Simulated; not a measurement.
# CuMoO2: the cost of one run

Program: an electronic-structure code. Level of theory: DFT PBE+U (U_eff = 6 eV on Mo d), plane waves, PAW. These are calculated values, not measurements.

### Step 1. The system as given

The structure is trigonal, space group R-3m (No. 166). Conventional cell: a = 3.002 Å, b = 3.002 Å, c = 16.347 Å, α = 90.00°, β = 90.00°, γ = 120.00°. Cu (site symmetry -3m) has 6 O at 2.38 Å in its first shell of neighbours. Mo (site symmetry -3m) has 6 O at 2.05 Å in its first shell of neighbours. O (site symmetry 3m) has 3 Mo at 2.05 Å and 3 Cu at 2.38 Å in its first shell of neighbours.

As a file:

```
CELL_PARAMETERS angstrom
1.50095 0.86657 5.44901
-1.50095 0.86657 5.44901
0.00000 -3.46629 10.89802
ATOMIC_POSITIONS crystal
Cu 0.50000 0.50000 0.25000
Mo 0.00000 0.00000 0.00000
O 0.26670 0.26670 0.13335
O 0.73330 0.73330 0.36665
Cu 0.50000 0.50000 0.75000
Mo 0.00000 0.00000 0.50000
O 0.26670 0.26670 0.63335
O 0.73330 0.73330 0.86665
```

Magnetic order typed: antiferromagnetic, doubled cell 0 0 1/2.

### Step 2. From atoms, symmetry kept, no search

Input file input.yaml:

```yaml
crystal:
  lattice:
    - [1.50094674, 0.866572, 5.44900941]
    - [-1.50094674, 0.866572, 5.44900941]
    - [0.0, -3.466288, 10.89801882]
  atoms:
    - { symbol: Cu, position: [0.5, 0.5, 0.25] }
    - { symbol: Mo, position: [0.0, 0.0, 0.0], spin: 3.0 }
    - { symbol: O, position: [0.2667, 0.2667, 0.13335] }
    - { symbol: O, position: [0.7333, 0.7333, 0.36665] }
    - { symbol: Cu, position: [0.5, 0.5, 0.75] }
    - { symbol: Mo, position: [0.0, 0.0, 0.5], spin: -3.0 }
    - { symbol: O, position: [0.2667, 0.2667, 0.63335] }
    - { symbol: O, position: [0.7333, 0.7333, 0.86665] }
basis:
  ecutwfc: 420
  ecutrho_ratio: 4
kpoints:
  mp_grid: { grid: [7, 7, 4] }
hamiltonian:
  xc: pbe
  hubbard:
    sites: [{ site: 1, l: d, u_eff: 6.0 }, { site: 5, l: d, u_eff: 6.0 }]
scf:
  occupations: { method: gaussian, width: 0.05 }
  lower_state_search: "off"
  max_iter: 150
output:
  forces: true
  stress: true
  eigenvalues: true
  populations: true
  hubbard: { sites: [{ site: 1, l: d }, { site: 5, l: d }] }
magnetization:
  spin_polarized: true
```

On the command line:

```
dft run input.yaml --threads 4 --pin off --max-ram 6144MiB --backend cpu --events-out ev --progress --plain --runs-dir out
```

**Question.** How long does this run take on 4 threads of Arm Neoverse V2, shared host, and how much memory does it need?

About 8.2 s, with a peak of 0.84 GiB.
